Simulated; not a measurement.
**ZrTlF6: further runs on a relaxed guess**

The task, for ZrTlF6: measure the bulk modulus from energies at several volumes.

Program: an electronic-structure code. Level of theory: DFT PBE, scalar-relativistic, plane waves, PAW. These are calculated values, not measurements.

1 further run of the same task is left out (set aside as unsound or not needed).

### 1 The structure to begin with

The structure is cubic, space group Fm-3m (No. 225). The conventional cell has a = 8.892 Å, b = 8.892 Å, c = 8.892 Å, α = 90.00°, β = 90.00°, γ = 90.00°. Zr (site symmetry m-3m) is surrounded by 6 F at 2.02 Å. Tl (site symmetry m-3m) has 6 F at 2.42 Å as nearest neighbours. Around F (site symmetry 4mm) lie 1 Zr at 2.02 Å and 1 Tl at 2.42 Å.

Structure file:

```
CELL_PARAMETERS angstrom
0.00000 4.44620 4.44620
4.44620 0.00000 4.44620
4.44620 4.44620 0.00000
ATOMIC_POSITIONS crystal
Zr 0.00000 0.00000 0.00000
Tl 0.50000 0.50000 0.50000
F 0.77229 0.22771 0.22771
F 0.22771 0.77229 0.77229
F 0.22771 0.77229 0.22771
F 0.77229 0.22771 0.77229
F 0.22771 0.22771 0.77229
F 0.77229 0.77229 0.22771
```

The cell was relaxed beforehand at this level, from a generated guess; it is a trial structure. At a tolerance of 0.05 Å it has space group Fm-3m (No. 225); it has 21.97 Å³/atom, an uncorrected energy of -2.94 eV/atom over the elements and, on its mesh, gap none (metal).

### 2 Volume × 0.97

input.yaml reads:

```yaml
crystal:
  lattice:
    - [0.0, 4.4012825489, 4.4012825489]
    - [4.4012825489, 0.0, 4.4012825489]
    - [4.4012825489, 4.4012825489, 0.0]
  atoms:
    - { symbol: Zr, position: [0.0, 0.0, 0.0] }
    - { symbol: Tl, position: [0.5, 0.5, 0.5] }
    - { symbol: F, position: [0.7722941765, 0.2277058235, 0.2277058235] }
    - { symbol: F, position: [0.2277058235, 0.7722941765, 0.7722941765] }
    - { symbol: F, position: [0.2277058235, 0.7722941765, 0.2277058235] }
    - { symbol: F, position: [0.7722941765, 0.2277058235, 0.7722941765] }
    - { symbol: F, position: [0.2277058235, 0.2277058235, 0.7722941765] }
    - { symbol: F, position: [0.7722941765, 0.7722941765, 0.2277058235] }
basis:
  ecutwfc: 420
kpoints:
  mp_grid: { grid: [8, 8, 8] }
hamiltonian:
  xc: pbe
scf:
  occupations: { method: gaussian, width: 0.1 }
output:
  forces: true
  stress: true
  eigenvalues: true
  write_density: true
  write_potential: true
  elf: true
  volumetric_format: npy
relax:
  adjacent_minimum: "off"
  f_tol: 0.01
  max_steps: 30
```

Run with:

```console
$ dft run input.yaml --threads 1 --pin off --max-ram 2048MiB --backend cpu --events-out ev --progress --plain --runs-dir out
```

Output, shortened:

```text
Warning: output.stress: scf.convergence.dr2_threshold = 1e-7 eV (the SCF's general default) is looser than the 8e-10 eV advised for a printed stress (1e-10 eV for each atom of the cell: 8). What an SCF threshold leaves in a stress goes as its square root, and in the free energy as the [...]
Warning: RAYON_NUM_THREADS=1 ignored (pool sized by the plan → 1); use --threads N
[...]
Pseudopotentials: kind: paw
Pseudopotential: Zr, paw, valence charge 12, recommended cutoff 420 eV (normal), Zr.paw
Pseudopotential: Tl, paw, valence charge 13, recommended cutoff 420 eV (normal), Tl.paw
Pseudopotential: F, paw, valence charge 7, recommended cutoff 420 eV (normal), F.paw
Functional definition: PBE
[...]
Crystal: 8 atoms, lattice volume = 170.517 Å³
Basis set: ecut = 420 eV, 3383 PW (Γ), exchange–correlation on 90×90×90 points (8 copies of the dense FFT grid, shifted against one another)
Bands: 42, of which v1, the nominal top of the filled ones, is band 34 counted from 1 (33 counted from 0)
[...]
WARN: The input density's exchange-correlation potential varies sharply where the density is thin. Do not read a vacuum level from v_tot or v_xc, or from such a field of the output density. On a cell that repeats whose density bears no net charge and no dipole along the vacuum's axis use [...]
--- Stress (GPa, compression-positive) ---
        1.594137      -0.000000       0.000000
       -0.000000       1.594137      -0.000000
       -0.000000       0.000000       1.594137
  P = ⅓ Tr σ = 1.5941 GPa (15.941 kbar)
--- Band table (eV; the first three rows and the last of 29) ---
[...]
--- Relaxed structure (3 steps of the walk, 3 accepted, 0 SCFs on fresh bases) ---
  F+E_penalty+E_count = -20485.05326143 eV   max|allowed force component| = 6.891e-5 eV/Å
  atoms:
    - { symbol: Zr, position: [-4.618833376008521e-21, -4.6188333760085375e-21, 4.618833376008521e-21] }
    - { symbol: Tl, position: [0.5, 0.5, 0.5] }
    - { symbol: F, position: [0.7709593012455539, 0.2290406987544461, 0.2290406987544461] }
    - { symbol: F, position: [0.22904069875444621, 0.7709593012455538, 0.7709593012455538] }
    - { symbol: F, position: [0.2290406987544461, 0.7709593012455539, 0.2290406987544461] }
    - { symbol: F, position: [0.7709593012455538, 0.22904069875444621, 0.7709593012455538] }
    - { symbol: F, position: [0.22904069875444613, 0.22904069875444613, 0.7709593012455539] }
    - { symbol: F, position: [0.7709593012455538, 0.7709593012455538, 0.22904069875444621] }
```

Run time: 64 s. Hardware: 1 thread of Arm Neoverse N1, shared host; peak memory 0.54 GiB.

Relaxation path:

```csv
step,E - E(step 1) (eV/cell),largest force component (eV/Å)
1,0.0000,0.3011
2,-0.0105,0.0172
3,-0.0105,0.0001
```

Step 1 is the start.

Axes a, b and c in the maps are those of this run's conventional cell (a, b, c = 8.803, 8.803, 8.803 Å).

Density in a lattice plane of the grid's cell (edges 8.80 and 8.80 Å, at 0.000 of the third edge), which holds Zr and Tl and F.

Ten even steps from '0' (0.00 e/Å³) to '9' (11.35 e/Å³):
```
321013310012421001331012
100000000000100000000000
100000000000000000000000
840000000000100000000004
940000000004940000000004
100000000004840000000000
000000000000100000000000
100000000000100000000000
421001331012321013310012
851002992013231029920015
421001331012321013310012
100000000000100000000000
000000000000100000000000
100000000004840000000000
940000000004940000000004
840000000000100000000004
100000000000000000000000
100000000000100000000000
321013310012421001331012
231029920015851002992013
```
Columns run along the first of these edges and rows up along the second, over one cell in 24 and 20 even steps from the bottom left corner. Atoms in the plane (fractional): Zr at (0.00, 0.00), Zr at (0.50, 0.50), Tl at (0.00, 0.50), Tl at (0.50, 0.00), F at (0.23, 0.00), F at (0.73, 0.50), F at (0.27, 0.50), F at (0.77, 0.00), F at (0.00, 0.23), F at (0.50, 0.73), F at (0.00, 0.77), F at (0.50, 0.27).

ELF in the same plane.

Ten even steps from ' ' (0.00) to '@' (0.81):
```
%%@@**::%%@@@@@@--::==::  ::==::--@@@@@@%%::**@@
++==..  ==%%%%++....--======--....++%%%%==  ..==
%%##==    ..::        ......        ::..    ==##
##@@@@==          ..++@@@@%%++..          ==@@@@
##@@@@++          ++@@@@##@@@@++          ++@@@@
@@@@++..          ==@@@@##@@@@==          ..++%%
....        ::..    ==##%%##==    ..::        ..
====--....++%%%%==  ..==++==..  ==%%%%++....--==
  ::==::--@@@@@@%%::**@@%%@@**::%%@@@@@@--::==::
    ==::==@@##**@@--%%##  ##%%--@@**##@@==::==  
  ::==::--@@@@@@%%::**@@%%@@**::%%@@@@@@--::==::
====--....++%%%%==  ..==++==..  ==%%%%++....--==
....        ::..    ==##%%##==    ..::        ..
@@%%++..          ==@@@@##@@@@==          ..++@@
##@@@@++          ++@@@@##@@@@++          ++@@@@
##@@@@==          ..++%%@@@@++..          ==@@@@
%%##==    ..::        ......        ::..    ==##
++==..  ==%%%%++....--======--....++%%%%==  ..==
%%@@**::%%@@@@@@--::==::  ::==::--@@@@@@%%::**@@
  ##%%--@@**##@@==::==      ==::==@@##**@@--%%##
```
Columns run along the first of these edges and rows up along the second, over one cell in 24 and 20 even steps from the bottom left corner. Atoms in the plane (fractional): Zr at (0.00, 0.00), Zr at (0.50, 0.50), Tl at (0.00, 0.50), Tl at (0.50, 0.00), F at (0.23, 0.00), F at (0.73, 0.50), F at (0.27, 0.50), F at (0.77, 0.00), F at (0.00, 0.23), F at (0.50, 0.73), F at (0.00, 0.77), F at (0.50, 0.27).

Both are smooth fields of the valence electrons: close to the nuclei they are not physical.

The highest ELF values outside the cores: 0.82 in the shell around F, 0.5 Å from F; 0.82 beside F, off the lines to its neighbours, 0.6 Å from F.

(Part 1 of 4 ends here.)
